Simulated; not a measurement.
# Hf3Br: a trial structure relaxed

Where does Hf3Br go from the start given, anti-BiF3 (D0_3) type (Fm-3m, No. 225)?

Method: DFT PBE, scalar-relativistic, plane waves, PAW.

## (1) The system as given

It takes space group Fm-3m (No. 225, cubic). Conventional cell: a = 7.391 Å, b = 7.391 Å, c = 7.391 Å, α = 90.00°, β = 90.00°, γ = 90.00°. Hf (site symmetry m-3m) has 8 Hf at 3.20 Å as nearest neighbours. Around Hf (site symmetry -43m) lie 4 Hf at 3.20 Å and 4 Br at 3.20 Å. Around Br (site symmetry m-3m) lie 8 Hf at 3.20 Å.

Coordinates:

```
Hf Br
1.0
     0.00000    3.69539    3.69539
     3.69539    0.00000    3.69539
     3.69539    3.69539    0.00000
Hf Br
3 1
Direct
  0.50000 0.50000 0.50000
  0.25000 0.25000 0.25000
  0.75000 0.75000 0.75000
  0.00000 0.00000 0.00000
```

This is candidate A: anti-BiF3 (D0_3) type (Fm-3m, No. 225).

## (2) A first look at the start (candidate A)

input.yaml reads:

```yaml
crystal:
  lattice:
    - [0.0, 3.695389626, 3.695389626]
    - [3.695389626, 0.0, 3.695389626]
    - [3.695389626, 3.695389626, 0.0]
  atoms:
    - { symbol: Hf, position: [0.5, 0.5, 0.5] }
    - { symbol: Hf, position: [0.25, 0.25, 0.25] }
    - { symbol: Hf, position: [0.75, 0.75, 0.75] }
    - { symbol: Br, position: [0.0, 0.0, 0.0] }
basis:
  ecutwfc: 420
kpoints:
  mp_grid: { grid: [4, 4, 4] }
hamiltonian:
  xc: pbe
scf:
  occupations: { method: gaussian, width: 0.1 }
  lower_state_search: "off"
output:
  forces: true
  stress: true
  eigenvalues: true
```

Launch:

```
$ dft run input.yaml --threads 1 --pin off --max-ram 2560MiB --backend cpu --events-out ev --progress --plain --runs-dir out
```

Output, shortened:

```text
Warning: RAYON_NUM_THREADS=1 ignored (pool sized by the plan → 1); use --threads N
[...]
Pseudopotentials: kind: paw
Pseudopotential: Hf, paw, valence charge 26, recommended cutoff 420 eV (normal), Hf.paw
Pseudopotential: Br, paw, valence charge 7, recommended cutoff 420 eV (normal), Br.paw
Functional definition: PBE
[...]
Crystal: 4 atoms, lattice volume = 100.928 Å³
Basis set: ecut = 420 eV, 1989 PW (Γ), exchange–correlation on 72×72×72 points (8 copies of the dense FFT grid, shifted against one another)
Bands: 51, of which v1, the nominal top of the filled ones, is band 43 counted from 1 (42 counted from 0)
Symmetry: 48 space group operations
Space group: Fm-3m (ITA 225), of the structure as read, at distance tolerance 4.7e-5 Å
[...]
SCF converged after 9 iterations
Free energy (F): -49944.729658 eV
[...]
E sigma→0 (E₀):  -49944.707513 eV
Entropy (-TS):   -0.044289 eV (-11.072 meV/atom)
Fermi energy:    15.031335 eV
[...]
--- Forces (eV/Å), atoms counted from 1 ---
  atom   1  Hf     0.00000000    -0.00000000    -0.00000000
  atom   2  Hf    -0.00000000    -0.00000000     0.00000000
  atom   3  Hf     0.00000000     0.00000000     0.00000000
  atom   4  Br    -0.00000000     0.00000000    -0.00000000
[...]
--- Stress (GPa, compression-positive) ---
       -8.277803       0.000000       0.000000
        0.000000      -8.277803       0.000000
        0.000000       0.000000      -8.277803
  P = ⅓ Tr σ = -8.2778 GPa (-82.778 kbar)
--- Band table (eV; the first three rows and the last of 8) ---
[...]
```

It took 2.7 s on 1 thread of Arm Neoverse V2, shared host; peak memory 0.35 GiB.

The probe gives pressure -8.3 GPa, largest force 0.00 eV/Å, gap on this mesh none (metal). Stress or forces are large, so a loose relaxation on a coarse mesh comes first.

## (3) Rough relaxation on the coarse mesh (candidate A)

input.yaml, as its differences from that of step 2:

```diff
@@ -23 +23,6 @@
   eigenvalues: true
+relax:
+  adjacent_minimum: "off"
+  f_tol: 0.04
+  max_steps: 70
+  cell: { stress_tol: 0.4 }
```

Launch:

```
$ dft run input.yaml --threads 1 --pin off --max-ram 2560MiB --backend cpu --events-out ev --progress --plain --runs-dir out
```

Output:

```text
Warning: RAYON_NUM_THREADS=1 ignored (pool sized by the plan → 1); use --threads N
Engine: dft, aarch64-unknown-linux-gnu
[... 4 set-up lines as earlier in the session ...]
  parameter kappa = 0.804
  parameter beta = 0.06672455060314922
  exchange = pbe_x(kappa = kappa, mu = beta*pi^2/3)
  correlation = pbe_c(beta = beta)
Crystal: 4 atoms, lattice volume = 100.928 Å³
Basis set: ecut = 420 eV, 1989 PW (Γ), exchange–correlation on 72×72×72 points (8 copies of the dense FFT grid, shifted against one another)
Bands: 51, of which v1, the nominal top of the filled ones, is band 43 counted from 1 (42 counted from 0)
[... 2 set-up lines as earlier in the session ...]
k-points: 8 of 64
Non-local potential: Hf, projectors of the file, l = 0: 3, l = 1: 2, l = 2: 2, l = 3: 3
Non-local potential: Br, projectors of the file, l = 0: 2, l = 1: 2, l = 2: 2
PAW form: soft (Blöchl's): semilocal exchange-correlation on the pseudo side does not see the compensation charge
PAW one-centre angular grid: Hf, 590 points (default); XC on 64 Gauss nodes
PAW one-centre angular grid: Br, 110 points (default); XC on 64 Gauss nodes
Initial density: superposition of atomic densities (neutral atoms: chi_scale 0, normalization atom), corrected by the library's trained network
Initial wavefunctions: pseudopotential atomic-orbital guess
Functional: x = pbe(κ = 0.804, μ = 0.2195149727645171), c = pbe(β = 0.06672455060314922)
SCF iter   1: F=—  HF=-49944.745039 eV  |F-HF|=—  |Δ(HF+E_count)|=         —  Δρ=6.42e-3  dr2=9.62e-2  ethr=1.77e-3  ⟨swp⟩=5.9  Hψ=1272  notcnv=0
preconditioner: auto → Kerker (q_TF=auto, 2.651 Å⁻¹)  [metal: Δε(μ)=0.058 eV  Ē_g=16.447 eV  σ=0.100 eV  W_gap=0.32  n_scr=26 (ndim 8)  ℏωp=32.9 eV  f_vac=0.000  D(μ)=9.85/eV (n_scr^D=136)]
SCF iter   2: F=—  HF=-49944.735434 eV  |F-HF|=—  |Δ(HF+E_count)|=   9.60e-3  Δρ=3.71e-3  dr2=3.32e-2  ethr=1.13e-4  ⟨swp⟩=1.5  Hψ=476  notcnv=0
SCF iter   3: F=—  HF=-49944.731309 eV  |F-HF|=—  |Δ(HF+E_count)|=   4.13e-3  Δρ=1.06e-3  dr2=1.97e-3  ethr=3.90e-5  ⟨swp⟩=2.0  Hψ=520  notcnv=0
SCF iter   4: F=—  HF=-49944.729690 eV  |F-HF|=—  |Δ(HF+E_count)|=   1.62e-3  Δρ=6.25e-4  dr2=5.80e-4  ethr=2.31e-6  ⟨swp⟩=2.2  Hψ=725  notcnv=0
SCF iter   5: F=—  HF=-49944.729622 eV  |F-HF|=—  |Δ(HF+E_count)|=   6.87e-5  Δρ=1.24e-4  dr2=1.28e-5  ethr=6.82e-7  ⟨swp⟩=2.1  Hψ=723  notcnv=0
SCF iter   6: F=—  HF=-49944.729662 eV  |F-HF|=—  |Δ(HF+E_count)|=   3.99e-5  Δρ=6.62e-5  dr2=6.10e-6  ethr=1.50e-8  ⟨swp⟩=2.9  Hψ=857  notcnv=0
SCF iter   7: F=—  HF=-49944.729659 eV  |F-HF|=—  |Δ(HF+E_count)|=   2.79e-6  Δρ=5.16e-5  dr2=2.79e-6  ethr=7.17e-9  ⟨swp⟩=2.5  Hψ=763  notcnv=0
SCF iter   8: F=—  HF=-49944.729658 eV  |F-HF|=—  |Δ(HF+E_count)|=   1.17e-6  Δρ=1.53e-5  dr2=1.87e-7  ethr=3.28e-9  ⟨swp⟩=2.1  Hψ=718  notcnv=0
SCF iter   9: F=-49944.729658 eV  HF=-49944.729658 eV  |F-HF|=1.68e-9  |Δ(HF+E_count)|=   1.62e-8  Δρ=3.85e-6  dr2=1.43e-8  ethr=1.18e-10  ⟨swp⟩=10.8  Hψ=1932  notcnv=0
SCF 1 converged in 9 iterations: F = -49944.729658 eV  dr2 = 1.43e-8
relax step   1: F+E_penalty+E_count = -49944.72965772 eV  Δ(F+E_penalty+E_count) = +0.000e0 eV  max|allowed force component| = 2.313e-18 eV/Å  Δτ_max = 0.0000 Å  P = -8.278 GPa  Ω = 100.928 Å³  (9 SCF iters, dr2 threshold 1.00e-7 eV, accepted)
Crystal: 4 atoms, lattice volume = 86.875 Å³
Basis set: ecut = 420 eV, 1687 PW (Γ), exchange–correlation on 72×72×72 points (8 copies of the dense FFT grid, shifted against one another)
Initial density: handed on by an earlier stage of this run
Initial wavefunctions: those handed on with the density
iter 1 solved again at ethr=1.09e-3 eV; its pass at ethr=3.10e-3 eV (dr2=9.22e-1 eV) is discarded
SCF iter   1: F=—  HF=-49945.324074 eV  |F-HF|=—  |Δ(HF+E_count)|=         —  Δρ=1.87e-2  dr2=9.23e-1  ethr=1.09e-3  ⟨swp⟩=1.0  Hψ=1796  notcnv=0
preconditioner: auto → Resta (q_TF=auto, 2.718 Å⁻¹)  ε∞=5.6  [insulator: Δε(μ)=0.112 eV  Ē_g=16.568 eV  σ=0.100 eV  W_gap=0.57  n_scr=26 (ndim 8)  ℏωp=35.4 eV  f_vac=0.000  D(μ)=7.53/eV (n_scr^D=88)  ε∞_Penn≈5.6]
SCF iter   2: F=—  HF=-49945.168089 eV  |F-HF|=—  |Δ(HF+E_count)|=   1.56e-1  Δρ=1.03e-2  dr2=2.97e-1  ethr=1.09e-3  ⟨swp⟩=2.0  Hψ=474  notcnv=0
preconditioner: auto → Kerker (q_TF=auto, 2.718 Å⁻¹)  [metal: Δε(μ)=0.066 eV  Ē_g=16.563 eV  σ=0.100 eV  W_gap=0.36  n_scr=26 (ndim 8)  ℏωp=35.4 eV  f_vac=0.000  D(μ)=8.79/eV (n_scr^D=112)]
SCF iter   3: F=—  HF=-49945.092735 eV  |F-HF|=—  |Δ(HF+E_count)|=   7.54e-2  Δρ=2.05e-3  dr2=4.67e-3  ethr=3.49e-4  ⟨swp⟩=2.0  Hψ=630  notcnv=0  defer=10
SCF iter   4: F=—  HF=-49945.093406 eV  |F-HF|=—  |Δ(HF+E_count)|=   6.71e-4  Δρ=1.46e-3  dr2=2.16e-3  ethr=5.49e-6  ⟨swp⟩=2.8  Hψ=813  notcnv=0  defer=10
SCF iter   5: F=—  HF=-49945.090776 eV  |F-HF|=—  |Δ(HF+E_count)|=   2.63e-3  Δρ=2.69e-4  dr2=5.79e-5  ethr=2.54e-6  ⟨swp⟩=2.5  Hψ=771  notcnv=0  defer=10
SCF iter   6: F=—  HF=-49945.090766 eV  |F-HF|=—  |Δ(HF+E_count)|=   9.56e-6  Δρ=5.62e-5  dr2=2.16e-6  ethr=6.81e-8  ⟨swp⟩=2.0  Hψ=724  notcnv=0  defer=10
SCF iter   7: F=—  HF=-49945.090766 eV  |F-HF|=—  |Δ(HF+E_count)|=   4.07e-7  Δρ=2.88e-5  dr2=4.27e-7  ethr=4.71e-10  ⟨swp⟩=11.5  Hψ=2181  notcnv=0
SCF iter   8: F=—  HF=-49945.090766 eV  |F-HF|=—  |Δ(HF+E_count)|=   1.32e-7  Δρ=9.06e-6  dr2=6.73e-8  ethr=4.71e-10  ⟨swp⟩=6.1  Hψ=1713  notcnv=0
SCF iter   9: F=-49945.090765 eV  HF=-49945.090766 eV  |F-HF|=1.47e-7  |Δ(HF+E_count)|=   2.10e-7  Δρ=4.63e-6  dr2=1.76e-8  ethr=7.91e-11  ⟨swp⟩=5.1  Hψ=1487  notcnv=0
SCF 2 converged in 9 iterations: F = -49945.090765 eV  dr2 = 1.76e-8
relax step   2: F+E_penalty+E_count = -49945.09076537 eV  Δ(F+E_penalty+E_count) = -3.611e-1 eV  max|allowed force component| = 9.252e-18 eV/Å  Δτ_max = 0.0000 Å  P = +1.431 GPa  Ω = 86.875 Å³  energy of the carried Pulay correction = +2.534e-3 eV  (9 SCF iters, dr2 threshold 4.00e-7 eV, accepted)
Crystal: 4 atoms, lattice volume = 88.695 Å³
Basis set: ecut = 420 eV, 1759 PW (Γ), exchange–correlation on 72×72×72 points (8 copies of the dense FFT grid, shifted against one another)
iter 1 solved again at ethr=2.09e-5 eV; its pass at ethr=3.10e-3 eV (dr2=1.78e-2 eV) is discarded
SCF iter   1: F=—  HF=-49945.101820 eV  |F-HF|=—  |Δ(HF+E_count)|=         —  Δρ=2.59e-3  dr2=1.80e-2  ethr=2.09e-5  ⟨swp⟩=1.6  Hψ=1588  notcnv=0
preconditioner: auto → Kerker (q_TF=auto, 2.709 Å⁻¹)  [metal: Δε(μ)=0.049 eV  Ē_g=16.513 eV  σ=0.100 eV  W_gap=0.27  n_scr=26 (ndim 8)  ℏωp=35.0 eV  f_vac=0.000  D(μ)=8.91/eV (n_scr^D=112)]
SCF iter   2: F=—  HF=-49945.099244 eV  |F-HF|=—  |Δ(HF+E_count)|=   2.58e-3  Δρ=1.69e-3  dr2=8.41e-3  ethr=2.09e-5  ⟨swp⟩=1.1  Hψ=410  notcnv=0
SCF iter   3: F=—  HF=-49945.096941 eV  |F-HF|=—  |Δ(HF+E_count)|=   2.30e-3  Δρ=4.22e-4  dr2=1.72e-4  ethr=9.90e-6  ⟨swp⟩=2.0  Hψ=478  notcnv=0
SCF iter   4: F=—  HF=-49945.096942 eV  |F-HF|=—  |Δ(HF+E_count)|=   1.24e-6  Δρ=3.00e-4  dr2=8.39e-5  ethr=2.02e-7  ⟨swp⟩=3.1  Hψ=813  notcnv=0
SCF iter   5: F=—  HF=-49945.096884 eV  |F-HF|=—  |Δ(HF+E_count)|=   5.81e-5  Δρ=1.40e-4  dr2=1.84e-5  ethr=9.87e-8  ⟨swp⟩=2.1  Hψ=688  notcnv=0
SCF iter   6: F=—  HF=-49945.096871 eV  |F-HF|=—  |Δ(HF+E_count)|=   1.28e-5  Δρ=3.10e-5  dr2=8.55e-7  ethr=2.16e-8  ⟨swp⟩=2.2  Hψ=746  notcnv=0
SCF iter   7: F=—  HF=-49945.096870 eV  |F-HF|=—  |Δ(HF+E_count)|=   1.08e-6  Δρ=9.59e-6  dr2=6.96e-8  ethr=4.71e-10  ⟨swp⟩=7.4  Hψ=1969  notcnv=0
SCF iter   8: F=-49945.096870 eV  HF=-49945.096870 eV  |F-HF|=9.05e-9  |Δ(HF+E_count)|=   1.42e-7  Δρ=3.00e-6  dr2=5.07e-9  ethr=8.19e-11  ⟨swp⟩=5.4  Hψ=1540  notcnv=0
SCF 3 converged in 8 iterations: F = -49945.096870 eV  dr2 = 5.07e-9
relax step   3: F+E_penalty+E_count = -49945.09687020 eV  Δ(F+E_penalty+E_count) = -6.105e-3 eV  max|allowed force component| = 1.850e-17 eV/Å  Δτ_max = 0.0000 Å  P = -0.272 GPa  Ω = 88.695 Å³  energy of the carried Pulay correction = +2.184e-3 eV  (8 SCF iters, dr2 threshold 4.00e-7 eV, accepted)
Initial wavefunctions: pseudopotential atomic-orbital guess (no wavefunctions were taken with the density)
iter 1 solved again at ethr=1.01e-8 eV; its pass at ethr=3.10e-3 eV (dr2=8.58e-6 eV) is discarded
SCF iter   1: F=—  HF=-49945.094841 eV  |F-HF|=—  |Δ(HF+E_count)|=         —  Δρ=1.14e-4  dr2=1.51e-6  ethr=1.01e-8  ⟨swp⟩=4.9  Hψ=2793  notcnv=0
preconditioner: auto → Kerker (q_TF=auto, 2.709 Å⁻¹)  [metal: Δε(μ)=0.023 eV  Ē_g=16.517 eV  σ=0.100 eV  W_gap=0.13  n_scr=26 (ndim 8)  ℏωp=35.0 eV  f_vac=0.000  D(μ)=8.93/eV (n_scr^D=112)]
SCF iter   2: F=—  HF=-49945.094840 eV  |F-HF|=—  |Δ(HF+E_count)|=   1.31e-6  Δρ=8.96e-5  dr2=3.39e-6  ethr=1.78e-9  ⟨swp⟩=3.2  Hψ=924  notcnv=0
SCF iter   3: F=—  HF=-49945.094840 eV  |F-HF|=—  |Δ(HF+E_count)|=   3.34e-7  Δρ=4.95e-5  dr2=8.31e-7  ethr=1.78e-9  ⟨swp⟩=2.2  Hψ=736  notcnv=0
SCF iter   4: F=—  HF=-49945.094840 eV  |F-HF|=—  |Δ(HF+E_count)|=   2.67e-7  Δρ=6.84e-6  dr2=1.92e-8  ethr=9.77e-10  ⟨swp⟩=2.0  Hψ=714  notcnv=0
SCF iter   5: F=—  HF=-49945.094840 eV  |F-HF|=—  |Δ(HF+E_count)|=   9.53e-9  Δρ=1.95e-6  dr2=1.49e-9  ethr=2.26e-11  ⟨swp⟩=2.8  Hψ=776  notcnv=0
SCF iter   6: F=-49945.094840 eV  HF=-49945.094840 eV  |F-HF|=6.48e-10  |Δ(HF+E_count)|=   1.80e-9  Δρ=1.22e-6  dr2=3.98e-10  ethr=1.76e-12  ⟨swp⟩=6.1  Hψ=1827  notcnv=0
SCF 4 converged in 6 iterations: F = -49945.094840 eV  dr2 = 3.98e-10
relax step   4: F+E_penalty+E_count = -49945.09484001 eV  Δ(F+E_penalty+E_count) = +2.030e-3 eV  max|allowed force component| = 1.793e-17 eV/Å  Δτ_max = 0.0000 Å  P = -0.281 GPa  Ω = 88.695 Å³  stress off target by 2.81e-1 GPa  SCF on the basis re-selected at this cell (its energy is not comparable with the rows above)  (6 SCF iters)
basis re-selected at this cell: Δ(F+E_penalty+E_count) = +2.030e-3 eV, ΔP = -0.008 GPa vs the last step (what re-selecting the basis moved, of the pressure what is left beyond the Pulay correction that the steps carried, after the strain that the cell walked since its last selection, with what the two solves' SCF thresholds leave and, on support functions, any second-order correction that the steps lacked; it is no measure of the basis error at this ecutwfc). This SCF's stress stands 2.81e-1 GPa from its target on what of the cell is left free (relax.cell.stress_tol is 4.00e-1 GPa) and its largest allowed force component is 1.79e-17 eV/Å (relax.f_tol is 4.00e-2 eV/Å): within both
SCF converged after 6 iterations
Free energy (F): -49945.094840 eV
Harris-Foulkes:  -49945.094840 eV  (|F-HF|=6.48e-10)
Internal energy: -49945.050194 eV  (E = F + TS)
E sigma→0 (E₀):  -49945.072517 eV
Entropy (-TS):   -0.044646 eV (-11.161 meV/atom)
Fermi energy:    17.438090 eV
--- Per-component energies (eV) ---
  E_band       = -24.178674
  E_kinetic    = 1407.141770
  E_local      = -17097.206921  (includes V_loc(G=0)·N_el)
  E_nonlocal   = -3662.893526
  E_hartree    = 7987.053267
  E_xc         = -1163.471267
  E_vxc        = -900.893270  (∫ρ·V_xc dr)
  E_paw        = -23029.728169  (= ΣΔE_a)
  E_vpaw       = 4255.566610  (= ΣTr[D̂ρ^β])
  E_aug_tail   = -0.000004  (compensation charges beyond the density's cutoff)
  E_ewald      = -14385.945344
  E_smearing   = -0.044646  (= −TS)
  E_closure    = 0.000000  (closes the sum)
  Σ components = -49945.094840   (vs F -49945.094840, Δ=0.00e0)
--- Forces (eV/Å), atoms counted from 1 ---
  atom   1  Hf     0.00000000     0.00000000     0.00000000
  atom   2  Hf    -0.00000000    -0.00000000    -0.00000000
  atom   3  Hf     0.00000000     0.00000000     0.00000000
  atom   4  Br    -0.00000000     0.00000000     0.00000000
  max |Σ_I F_I| component: 1.39e-17 eV/Å
--- Stress (GPa, compression-positive) ---
       -0.280586       0.000000       0.000000
        0.000000      -0.280586      -0.000000
        0.000000      -0.000000      -0.280586
  P = ⅓ Tr σ = -0.2806 GPa (-2.806 kbar)
--- Band table (eV; the first three rows and the last of 8) ---
  k-point 0: bands = ["-44.7428", "-44.7276", "-43.8886", "-13.4490", "-13.4490", "-13.4490", "-13.3885", "-13.3885", "-13.3885", "-12.5639", "-12.5639", "-12.5639", "0.0549", "5.2709", "5.2720", "5.2799", "5.2799", "5.2799", "5.2918", "5.2918", "5.2918", "5.2926", "5.2926", "5.2926", "5.2980", "5.2980", "5.2980", "6.0876", "6.0876", "6.0876", "6.1087", "6.1087", "6.1087", "6.1268", "11.4323", "11.4323", "11.4323", "12.4570", "15.2563", "15.2563", "17.3323", "17.3323", "17.3323", "19.0330", "19.0330", "19.0330", "20.1939", "20.1939", "20.1939", "21.8875", "21.8875"]
  k-point 1: bands = ["-44.7401", "-44.7295", "-43.8895", "-13.4742", "-13.4569", "-13.4569", "-13.3910", "-13.3910", "-13.3608", "-12.5739", "-12.5534", "-12.5534", "0.1238", "5.2692", "5.2716", "5.2810", "5.2810", "5.2818", "5.2896", "5.2896", "5.2908", "5.2925", "5.2928", "5.2928", "5.2974", "5.2974", "5.2979", "6.0872", "6.0881", "6.0881", "6.1072", "6.1072", "6.1087", "6.1267", "10.6007", "11.4065", "11.4065", "14.2580", "15.9144", "15.9144", "16.4386", "17.1617", "17.1617", "17.8208", "18.7547", "18.7547", "19.8227", "19.8227", "20.8719", "21.6691", "21.6691"]
  k-point 2: bands = ["-44.7347", "-44.7341", "-43.8903", "-13.4642", "-13.4642", "-13.4448", "-13.3953", "-13.3940", "-13.3940", "-12.5760", "-12.5429", "-12.5429", "0.1894", "5.2661", "5.2722", "5.2838", "5.2838", "5.2853", "5.2853", "5.2858", "5.2870", "5.2941", "5.2946", "5.2946", "5.2958", "5.2958", "5.2964", "6.0878", "6.0885", "6.0885", "6.1058", "6.1058", "6.1087", "6.1267", "10.3325", "11.3960", "11.3960", "15.6638", "15.9489", "16.8173", "16.8173", "17.0960", "17.0960", "17.3118", "18.4424", "18.4424", "18.9501", "18.9501", "19.0867", "21.6304", "21.6304"]
  k-point 7: bands = ["-44.7341", "-44.7341", "-43.8910", "-13.5668", "-13.4729", "-13.4458", "-13.4458", "-13.3152", "-13.3144", "-12.5672", "-12.5672", "-12.5239", "0.2140", "5.2674", "5.2674", "5.2760", "5.2787", "5.2827", "5.2827", "5.2857", "5.2887", "5.2902", "5.2907", "5.2978", "5.2978", "5.3066", "5.3066", "6.0876", "6.0876", "6.0882", "6.1056", "6.1056", "6.1069", "6.1266", "10.9312", "10.9312", "11.4704", "14.5804", "15.8666", "15.8666", "17.3109", "17.4523", "17.7049", "17.7049", "18.6771", "18.8912", "18.8912", "19.3709", "19.6955", "21.6093", "21.6093"]
--- Relaxed structure (3 steps of the walk, 3 accepted, 1 SCFs on fresh bases) ---
  F+E_penalty+E_count = -49945.09484001 eV   max|allowed force component| = 1.793e-17 eV/Å   (the final SCF, on the basis selected at the relaxed cell)
  cell:  # Å, volume = 88.6947 Å³
    - [-3.216453595765341e-34, 3.539613767034059, 3.539613767034059]
    - [3.539613767034059, 2.3884556404198073e-34, 3.539613767034059]
    - [3.539613767034059, 3.539613767034059, 4.585834829606031e-34]
  atoms:
    - { symbol: Hf, position: [0.5, 0.5, 0.5] }
    - { symbol: Hf, position: [0.25, 0.25, 0.25] }
    - { symbol: Hf, position: [0.7499999999999999, 0.7499999999999999, 0.7499999999999999] }
    - { symbol: Br, position: [-4.8282965331031725e-34, 4.639643485147771e-34, 2.966195944651295e-34] }
```

Wall time 12 s (1 thread of Arm Neoverse V2, shared host); peak memory 0.37 GiB.

The steps of the relaxation:

| step | E - E(step 1) (eV/cell) | largest force component (eV/Å) | pressure (GPa) | volume (Å³) |
| --- | --- | --- | --- | --- |
| 1 | 0.0000 | 0.0000 | -8.28 | 100.93 |
| 2 | -0.3611 | 0.0000 | 1.43 | 86.87 |
| 3 | -0.3672 | 0.0000 | -0.27 | 88.69 |
| 4 | -0.3652 | 0.0000 | -0.28 | 88.69 |

Step 1 is the start. Step 4 repeats the geometry before it on a plane-wave basis chosen anew for that cell, so its energy need not be comparable with the rows above.

Lengths and angles in the start's conventional setting:

|  | before | after | change |
| --- | --- | --- | --- |
| a (Å) | 7.391 | 7.079 | -4.2 % |
| b (Å) | 7.391 | 7.079 | -4.2 % |
| c (Å) | 7.391 | 7.079 | -4.2 % |
| volume (Å³/atom) | 25.23 | 22.17 | -12.1 % |
| shortest distance (Å) | 3.200 | 3.065 | -4.2 % |
| space group (0.01 Å) | Fm-3m | Fm-3m | same |

The run keeps the 48 symmetry operations of the start, so it could not have lowered the symmetry.

[end of part 1 of 3]
